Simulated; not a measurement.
# HfRe3: one candidate structure, part 2 of 3

Aim: relax HfRe3 from this start, BiF3 (D0_3) type (Fm-3m, No. 225), and see where it ends.

DFT PBE, scalar-relativistic, plane waves, PAW. Earlier steps stand in the parts before.

**4. A loose first relaxation (candidate A)**

input.yaml

```yaml
crystal:
  lattice:
    - [0.0, 3.1824592263, 3.1824592263]
    - [3.1824592263, 0.0, 3.1824592263]
    - [3.1824592263, 3.1824592263, 0.0]
  atoms:
    - { symbol: Hf, position: [0.0, 0.0, 0.0] }
    - { symbol: Re, position: [0.5, 0.5, 0.5] }
    - { symbol: Re, position: [0.25, 0.25, 0.25] }
    - { symbol: Re, position: [0.75, 0.75, 0.75] }
basis:
  ecutwfc: 420
kpoints:
  mp_grid: { grid: [6, 6, 6] }
hamiltonian:
  xc: pbe
scf:
  occupations: { method: gaussian, width: 0.1 }
  lower_state_search: "off"
output:
  forces: true
  stress: true
  eigenvalues: true
relax:
  adjacent_minimum: "off"
  f_tol: 0.04
  max_steps: 70
  cell: { stress_tol: 0.4 }
```

Started as:

```bash
$ dft run input.yaml --threads 1 --pin off --max-ram 2560MiB --backend cpu --events-out ev --progress --plain --runs-dir out
```

What it wrote:

```text
Warning: RAYON_NUM_THREADS=1 ignored (pool sized by the plan → 1); use --threads N
Engine: dft, aarch64-unknown-linux-gnu
Pseudopotentials: kind: paw
Pseudopotential: Hf, paw, valence charge 26, recommended cutoff 420 eV (normal), Hf.paw
Pseudopotential: Re, paw, valence charge 15, recommended cutoff 420 eV (normal), Re.paw
Functional definition: PBE
  parameter kappa = 0.804
  parameter beta = 0.06672455060314922
  exchange = pbe_x(kappa = kappa, mu = beta*pi^2/3)
  correlation = pbe_c(beta = beta)
Crystal: 4 atoms, lattice volume = 64.464 Å³
Basis set: ecut = 420 eV, 1243 PW (Γ), exchange–correlation on 64×64×64 points (8 copies of the dense FFT grid, shifted against one another)
Bands: 43, of which v1, the nominal top of the filled ones, is band 36 counted from 1 (35 counted from 0)
Symmetry: 48 space group operations
Space group: Fm-3m (ITA 225), of the structure as read, at distance tolerance 4.0e-5 Å
k-points: 16 of 216
Non-local potential: Hf, projectors of the file, l = 0: 3, l = 1: 2, l = 2: 2, l = 3: 3
Non-local potential: Re, projectors of the file, l = 0: 3, l = 1: 2, l = 2: 2, l = 3: 1
PAW form: soft (Blöchl's): semilocal exchange-correlation on the pseudo side does not see the compensation charge
PAW one-centre angular grid: Hf, 590 points (default); XC on 64 Gauss nodes
PAW one-centre angular grid: Re, 590 points (default); XC on 64 Gauss nodes
Initial density: superposition of atomic densities (neutral atoms: chi_scale 0, normalization atom), corrected by the library's trained network
Initial wavefunctions: pseudopotential atomic-orbital guess
Functional: x = pbe(κ = 0.804, μ = 0.2195149727645171), c = pbe(β = 0.06672455060314922)
SCF iter   1: F=—  HF=-48325.811079 eV  |F-HF|=—  |Δ(HF+E_count)|=         —  Δρ=1.28e-2  dr2=1.83e-1  ethr=1.77e-3  ⟨swp⟩=5.1  Hψ=2183  notcnv=0
preconditioner: auto → Kerker (q_TF=auto, 2.773 Å⁻¹)  [metal: Δε(μ)=0.018 eV  Ē_g=11.412 eV  σ=0.100 eV  W_gap=0.10  n_scr=14 (ndim 8)  ℏωp=31.0 eV  f_vac=0.000  D(μ)=3.43/eV (n_scr^D=26)]
SCF iter   2: F=—  HF=-48325.797542 eV  |F-HF|=—  |Δ(HF+E_count)|=   1.35e-2  Δρ=6.92e-3  dr2=5.34e-2  ethr=2.57e-4  ⟨swp⟩=1.0  Hψ=816  notcnv=0
SCF iter   3: F=—  HF=-48325.791567 eV  |F-HF|=—  |Δ(HF+E_count)|=   5.98e-3  Δρ=5.92e-4  dr2=1.35e-4  ethr=7.52e-5  ⟨swp⟩=1.9  Hψ=757  notcnv=0
SCF iter   4: F=—  HF=-48325.791611 eV  |F-HF|=—  |Δ(HF+E_count)|=   4.38e-5  Δρ=2.00e-4  dr2=1.95e-5  ethr=1.90e-7  ⟨swp⟩=2.0  Hψ=1178  notcnv=0
SCF iter   5: F=—  HF=-48325.791588 eV  |F-HF|=—  |Δ(HF+E_count)|=   2.27e-5  Δρ=7.38e-5  dr2=1.83e-6  ethr=2.75e-8  ⟨swp⟩=2.3  Hψ=1188  notcnv=0
SCF iter   6: F=—  HF=-48325.791588 eV  |F-HF|=—  |Δ(HF+E_count)|=   2.21e-7  Δρ=2.55e-5  dr2=2.89e-7  ethr=2.58e-9  ⟨swp⟩=2.0  Hψ=1028  notcnv=0
SCF iter   7: F=-48325.791588 eV  HF=-48325.791588 eV  |F-HF|=9.99e-9  |Δ(HF+E_count)|=   6.24e-8  Δρ=4.73e-6  dr2=1.41e-8  ethr=1.41e-10  ⟨swp⟩=7.9  Hψ=2491  notcnv=0
SCF 1 converged in 7 iterations: F = -48325.791588 eV  dr2 = 1.41e-8
relax step   1: F+E_penalty+E_count = -48325.79158838 eV  Δ(F+E_penalty+E_count) = +0.000e0 eV  max|allowed force component| = 1.388e-17 eV/Å  Δτ_max = 0.0000 Å  P = +0.805 GPa  Ω = 64.464 Å³  (7 SCF iters, dr2 threshold 1.00e-7 eV, accepted)
Crystal: 4 atoms, lattice volume = 65.195 Å³
Initial density: handed on by an earlier stage of this run
Initial wavefunctions: those handed on with the density
iter 1 solved again at ethr=3.81e-6 eV; its pass at ethr=3.10e-3 eV (dr2=2.71e-3 eV) is discarded
SCF iter   1: F=—  HF=-48325.787920 eV  |F-HF|=—  |Δ(HF+E_count)|=         —  Δρ=1.32e-3  dr2=2.75e-3  ethr=3.81e-6  ⟨swp⟩=2.4  Hψ=2861  notcnv=0
preconditioner: auto → Kerker (q_TF=auto, 2.767 Å⁻¹)  [metal: Δε(μ)=0.048 eV  Ē_g=11.340 eV  σ=0.100 eV  W_gap=0.27  n_scr=14 (ndim 8)  ℏωp=30.8 eV  f_vac=0.000  D(μ)=3.21/eV (n_scr^D=26)]
SCF iter   2: F=—  HF=-48325.787600 eV  |F-HF|=—  |Δ(HF+E_count)|=   3.20e-4  Δρ=7.40e-4  dr2=8.75e-4  ethr=3.81e-6  ⟨swp⟩=1.4  Hψ=705  notcnv=0
SCF iter   3: F=—  HF=-48325.787456 eV  |F-HF|=—  |Δ(HF+E_count)|=   1.44e-4  Δρ=1.52e-4  dr2=2.27e-5  ethr=1.23e-6  ⟨swp⟩=2.0  Hψ=996  notcnv=0
SCF iter   4: F=—  HF=-48325.787434 eV  |F-HF|=—  |Δ(HF+E_count)|=   2.16e-5  Δρ=8.35e-5  dr2=3.96e-6  ethr=3.20e-8  ⟨swp⟩=2.0  Hψ=1202  notcnv=0
iter 5 did not close the SCF: its close was put off for the readings that it lacked (scf_convergence_deferred on its scf_iter line)
SCF iter   5: F=-48325.787435 eV  HF=-48325.787435 eV  |F-HF|=1.15e-7  |Δ(HF+E_count)|=   7.01e-7  Δρ=2.16e-5  dr2=1.23e-7  ethr=5.58e-9  ⟨swp⟩=2.0  Hψ=1208  notcnv=0
SCF iter   6: F=-48325.787435 eV  HF=-48325.787435 eV  |F-HF|=6.62e-9  |Δ(HF+E_count)|=   7.20e-8  Δρ=3.16e-6  dr2=9.18e-9  ethr=1.74e-10  ⟨swp⟩=2.0  Hψ=2295  notcnv=0
SCF 2 converged in 6 iterations: F = -48325.787435 eV  dr2 = 9.18e-9
relax step   2: F+E_penalty+E_count = -48325.78743489 eV  Δ(F+E_penalty+E_count) = +4.153e-3 eV  max|allowed force component| = 8.674e-17 eV/Å  Δτ_max = 0.0000 Å  P = -2.311 GPa  Ω = 65.195 Å³  energy of the carried Pulay correction = -6.437e-4 eV  (6 SCF iters, dr2 threshold 4.00e-7 eV, rejected (line search))
Crystal: 4 atoms, lattice volume = 64.652 Å³
iter 1 solved again at ethr=2.19e-6 eV; its pass at ethr=3.10e-3 eV (dr2=1.55e-3 eV) is discarded
SCF iter   1: F=—  HF=-48325.792139 eV  |F-HF|=—  |Δ(HF+E_count)|=         —  Δρ=9.74e-4  dr2=1.48e-3  ethr=2.19e-6  ⟨swp⟩=2.4  Hψ=2850  notcnv=0
preconditioner: auto → Kerker (q_TF=auto, 2.771 Å⁻¹)  [metal: Δε(μ)=0.047 eV  Ē_g=11.395 eV  σ=0.100 eV  W_gap=0.26  n_scr=14 (ndim 8)  ℏωp=31.0 eV  f_vac=0.000  D(μ)=3.28/eV (n_scr^D=26)]
SCF iter   2: F=—  HF=-48325.791965 eV  |F-HF|=—  |Δ(HF+E_count)|=   1.74e-4  Δρ=5.49e-4  dr2=4.76e-4  ethr=2.09e-6  ⟨swp⟩=1.4  Hψ=704  notcnv=0
SCF iter   3: F=—  HF=-48325.791881 eV  |F-HF|=—  |Δ(HF+E_count)|=   8.35e-5  Δρ=1.07e-4  dr2=1.09e-5  ethr=6.70e-7  ⟨swp⟩=2.0  Hψ=960  notcnv=0
SCF iter   4: F=—  HF=-48325.791881 eV  |F-HF|=—  |Δ(HF+E_count)|=   4.90e-7  Δρ=6.06e-5  dr2=1.95e-6  ethr=1.54e-8  ⟨swp⟩=2.1  Hψ=1203  notcnv=0
SCF iter   5: F=—  HF=-48325.791885 eV  |F-HF|=—  |Δ(HF+E_count)|=   4.47e-6  Δρ=1.51e-5  dr2=6.05e-8  ethr=2.75e-9  ⟨swp⟩=2.0  Hψ=1208  notcnv=0
SCF iter   6: F=—  HF=-48325.791885 eV  |F-HF|=—  |Δ(HF+E_count)|=   4.61e-8  Δρ=2.29e-6  dr2=3.69e-9  ethr=8.52e-11  ⟨swp⟩=2.0  Hψ=800  notcnv=0
SCF iter   7: F=-48325.791885 eV  HF=-48325.791885 eV  |F-HF|=4.15e-10  |Δ(HF+E_count)|=   1.27e-9  Δρ=7.50e-7  dr2=2.87e-10  ethr=3.61e-12  ⟨swp⟩=4.0  Hψ=2086  notcnv=0
SCF 3 converged in 7 iterations: F = -48325.791885 eV  dr2 = 2.87e-10
relax step   3: F+E_penalty+E_count = -48325.79188538 eV  Δ(F+E_penalty+E_count) = -2.970e-4 eV  max|allowed force component| = 1.110e-16 eV/Å  Δτ_max = 0.0000 Å  P = -0.012 GPa  Ω = 64.652 Å³  energy of the carried Pulay correction = -1.656e-4 eV  (7 SCF iters, accepted)
Initial wavefunctions: pseudopotential atomic-orbital guess (no wavefunctions were taken with the density)
iter 1 solved again at ethr=1.68e-8 eV; its pass at ethr=3.10e-3 eV (dr2=1.20e-5 eV) is discarded
SCF iter   1: F=—  HF=-48325.791975 eV  |F-HF|=—  |Δ(HF+E_count)|=         —  Δρ=6.48e-6  dr2=3.99e-9  ethr=1.68e-8  ⟨swp⟩=3.9  Hψ=4146  notcnv=0
preconditioner: auto → Kerker (q_TF=auto, 2.771 Å⁻¹)  [metal: Δε(μ)=0.047 eV  Ē_g=11.384 eV  σ=0.100 eV  W_gap=0.26  n_scr=14 (ndim 8)  ℏωp=31.0 eV  f_vac=0.000  D(μ)=3.25/eV (n_scr^D=26)]
SCF iter   2: F=—  HF=-48325.791991 eV  |F-HF|=—  |Δ(HF+E_count)|=   1.63e-5  Δρ=3.64e-6  dr2=2.41e-9  ethr=5.62e-12  ⟨swp⟩=2.9  Hψ=1483  notcnv=0
iter 3 did not close the SCF: its close was put off for the readings that it lacked (scf_convergence_deferred on its scf_iter line)
SCF iter   3: F=-48325.791991 eV  HF=-48325.791991 eV  |F-HF|=1.96e-10  |Δ(HF+E_count)|=  5.09e-11  Δρ=1.81e-6  dr2=5.50e-10  ethr=3.39e-12  ⟨swp⟩=2.2  Hψ=1022  notcnv=0
iter 4 did not close the SCF: its close was put off for the readings that it lacked (scf_convergence_deferred on its scf_iter line)
SCF iter   4: F=-48325.791991 eV  HF=-48325.791991 eV  |F-HF|=2.91e-11  |Δ(HF+E_count)|=  7.28e-12  Δρ=2.25e-7  dr2=2.95e-11  ethr=1.00e-12  ⟨swp⟩=2.0  Hψ=1246  notcnv=0
iter 5 did not close the SCF: its close was put off for the readings that it lacked (scf_convergence_deferred on its scf_iter line)
SCF iter   5: F=-48325.791991 eV  HF=-48325.791991 eV  |F-HF|=7.28e-12  |Δ(HF+E_count)|=  7.28e-12  Δρ=5.51e-8  dr2=1.24e-12  ethr=1.00e-12  ⟨swp⟩=1.0  Hψ=688  notcnv=0
iter 6 did not close the SCF: its close was put off for the readings that it lacked (scf_convergence_deferred on its scf_iter line)
SCF iter   6: F=-48325.791991 eV  HF=-48325.791991 eV  |F-HF|=1.46e-11  |Δ(HF+E_count)|=  7.28e-12  Δρ=1.28e-8  dr2=8.10e-14  ethr=1.00e-12  ⟨swp⟩=1.0  Hψ=688  notcnv=0
SCF iter   7: F=-48325.791991 eV  HF=-48325.791991 eV  |F-HF|=0.00e0  |Δ(HF+E_count)|=    0.00e0  Δρ=3.28e-9  dr2=4.83e-15  ethr=1.00e-12  ⟨swp⟩=1.0  Hψ=1440  notcnv=0
SCF 4 converged in 7 iterations: F = -48325.791991 eV  dr2 = 4.83e-15
relax step   4: F+E_penalty+E_count = -48325.79199111 eV  Δ(F+E_penalty+E_count) = -1.057e-4 eV  max|allowed force component| = 1.284e-16 eV/Å  Δτ_max = 0.0000 Å  P = -0.011 GPa  Ω = 64.652 Å³  stress off target by 1.10e-2 GPa  SCF on the basis re-selected at this cell (its energy is not comparable with the rows above)  (7 SCF iters)
basis re-selected at this cell: Δ(F+E_penalty+E_count) = -1.057e-4 eV, ΔP = +0.001 GPa vs the last step (what re-selecting the basis moved, of the pressure what is left beyond the Pulay correction that the steps carried, after the strain that the cell walked since its last selection, with what the two solves' SCF thresholds leave and, on support functions, any second-order correction that the steps lacked; it is no measure of the basis error at this ecutwfc). This SCF's stress stands 1.10e-2 GPa from its target on what of the cell is left free (relax.cell.stress_tol is 4.00e-1 GPa) and its largest allowed force component is 1.28e-16 eV/Å (relax.f_tol is 4.00e-2 eV/Å): within both
SCF converged after 7 iterations
Free energy (F): -48325.791991 eV
Harris-Foulkes:  -48325.791991 eV  (|F-HF|=0.00e0)
Internal energy: -48325.775730 eV  (E = F + TS)
E sigma→0 (E₀):  -48325.783861 eV
Entropy (-TS):   -0.016261 eV (-4.065 meV/atom)
Fermi energy:    23.744618 eV
--- Per-component energies (eV) ---
  E_band       = -111.996121
  E_kinetic    = 2045.345546
  E_local      = -7354.612882  (includes V_loc(G=0)·N_el)
  E_nonlocal   = -1095.805328
  E_hartree    = 3241.837830
  E_xc         = -1511.724797
  E_vxc        = -1178.170121  (∫ρ·V_xc dr)
  E_paw        = -32906.832941  (= ΣΔE_a)
  E_vpaw       = 987.571243  (= ΣTr[D̂ρ^β])
  E_aug_tail   = -0.000240  (compensation charges beyond the density's cutoff)
  E_ewald      = -10743.982918
  E_smearing   = -0.016261  (= −TS)
  E_closure    = -0.000000  (closes the sum)
  Σ components = -48325.791991   (vs F -48325.791991, Δ=0.00e0)
--- Forces (eV/Å), atoms counted from 1 ---
  atom   1  Hf    -0.00000000     0.00000000    -0.00000000
  atom   2  Re     0.00000000    -0.00000000     0.00000000
  atom   3  Re    -0.00000000    -0.00000000    -0.00000000
  atom   4  Re    -0.00000000     0.00000000     0.00000000
  max |Σ_I F_I| component: 2.31e-17 eV/Å
--- Stress (GPa, compression-positive) ---
       -0.010973       0.000000       0.000000
        0.000000      -0.010973       0.000000
        0.000000       0.000000      -0.010973
  P = ⅓ Tr σ = -0.0110 GPa (-0.110 kbar)
--- Band table (eV; the first three rows and the last of 16) ---
  k-point 0: bands = ["-57.1061", "-56.4843", "-56.4730", "-37.7024", "-19.0118", "-19.0118", "-19.0118", "-18.4567", "-18.4567", "-18.4567", "-18.2609", "-18.2609", "-18.2609", "-6.5122", "-6.5122", "-6.5122", "12.3512", "12.3557", "12.3557", "12.3557", "12.3637", "12.3637", "12.3637", "14.0819", "17.7819", "17.7819", "20.3118", "20.3118", "20.3118", "20.3800", "20.3800", "20.3800", "22.4189", "22.4189", "22.4189", "24.6000", "24.6000", "25.4271", "25.4271", "28.3362", "28.3362", "28.3362", "28.7761"]
  k-point 1: bands = ["-57.1053", "-56.4841", "-56.4741", "-37.7027", "-19.0217", "-19.0217", "-19.0160", "-18.4433", "-18.4433", "-18.4247", "-18.2887", "-18.2647", "-18.2647", "-6.5166", "-6.5108", "-6.5108", "12.3508", "12.3536", "12.3550", "12.3550", "12.3609", "12.3609", "12.3638", "14.5636", "18.0944", "18.0944", "19.4327", "20.0053", "20.0053", "20.5316", "20.6636", "20.6636", "22.1934", "22.1934", "22.7420", "24.4910", "24.4910", "25.3828", "25.3828", "25.9380", "27.7828", "27.7828", "28.4462"]
  k-point 2: bands = ["-57.1036", "-56.4830", "-56.4769", "-37.7034", "-19.0403", "-19.0403", "-19.0142", "-18.4166", "-18.4166", "-18.3638", "-18.3511", "-18.2734", "-18.2734", "-6.5242", "-6.5080", "-6.5080", "12.3457", "12.3527", "12.3528", "12.3528", "12.3566", "12.3566", "12.3639", "15.8417", "18.9273", "18.9273", "19.0817", "19.3716", "19.9052", "19.9052", "20.6520", "20.6520", "21.4965", "21.4965", "22.4053", "24.4532", "24.4532", "24.4800", "25.2433", "25.2433", "26.9321", "26.9321", "27.9155"]
  k-point 15: bands = ["-57.1018", "-56.4822", "-56.4796", "-37.7040", "-19.0964", "-19.0605", "-18.9815", "-18.4856", "-18.3178", "-18.3172", "-18.3125", "-18.3097", "-18.3077", "-6.5288", "-6.5053", "-6.4958", "12.3485", "12.3491", "12.3499", "12.3522", "12.3533", "12.3574", "12.3595", "17.5818", "17.6480", "18.2028", "18.4114", "20.0532", "20.0999", "20.6188", "20.8655", "21.3205", "21.8662", "22.2290", "22.5357", "23.5609", "23.8855", "24.3758", "24.6859", "25.6378", "26.0149", "26.1044", "27.2441"]
--- Relaxed structure (3 steps of the walk, 2 accepted, 1 SCFs on fresh bases) ---
  F+E_penalty+E_count = -48325.79199111 eV   max|allowed force component| = 1.284e-16 eV/Å   (the final SCF, on the basis selected at the relaxed cell)
  cell:  # Å, volume = 64.6515 Å³
    - [4.139989776727667e-35, 3.1855388242824323, 3.1855388242824323]
    - [3.1855388242824323, 5.732293537007539e-35, 3.1855388242824323]
    - [3.1855388242824323, 3.1855388242824323, -9.553822561679234e-36]
  atoms:
    - { symbol: Hf, position: [-1.7778848807235522e-36, 3.3439995401974845e-36, -3.6936666497026714e-37] }
    - { symbol: Re, position: [0.5, 0.5, 0.5] }
    - { symbol: Re, position: [0.25, 0.25, 0.25] }
    - { symbol: Re, position: [0.7499999999999999, 0.7499999999999999, 0.7499999999999999] }
```

Wall time 9.9 s (1 thread of Arm Neoverse V2, shared host); peak memory 0.36 GiB.

Step by step:

```csv
step,E - E(step 1) (eV/cell),largest force component (eV/Å),pressure (GPa),volume (Å³)
1,0.0000,0.0000,0.80,64.46
2,0.0042,0.0000,-2.31,65.20
3,-0.0003,0.0000,-0.01,64.65
4,-0.0004,0.0000,-0.01,64.65
```

Step 1 is the start. Step 4 repeats the geometry before it on a plane-wave basis chosen anew for that cell, so its energy need not be comparable with the rows above. Step 2 was tried and not accepted.

Lengths and angles in the start's conventional setting:

|  | before | after | change |
| --- | --- | --- | --- |
| a (Å) | 6.365 | 6.371 | +0.1 % |
| b (Å) | 6.365 | 6.371 | +0.1 % |
| c (Å) | 6.365 | 6.371 | +0.1 % |
| volume (Å³/atom) | 16.12 | 16.16 | +0.3 % |
| shortest distance (Å) | 2.756 | 2.759 | +0.1 % |
| space group (0.01 Å) | Fm-3m | Fm-3m | same |

The run keeps the 48 symmetry operations of the start, so it could not have lowered the symmetry.

(Continued in part 3 of 3.)
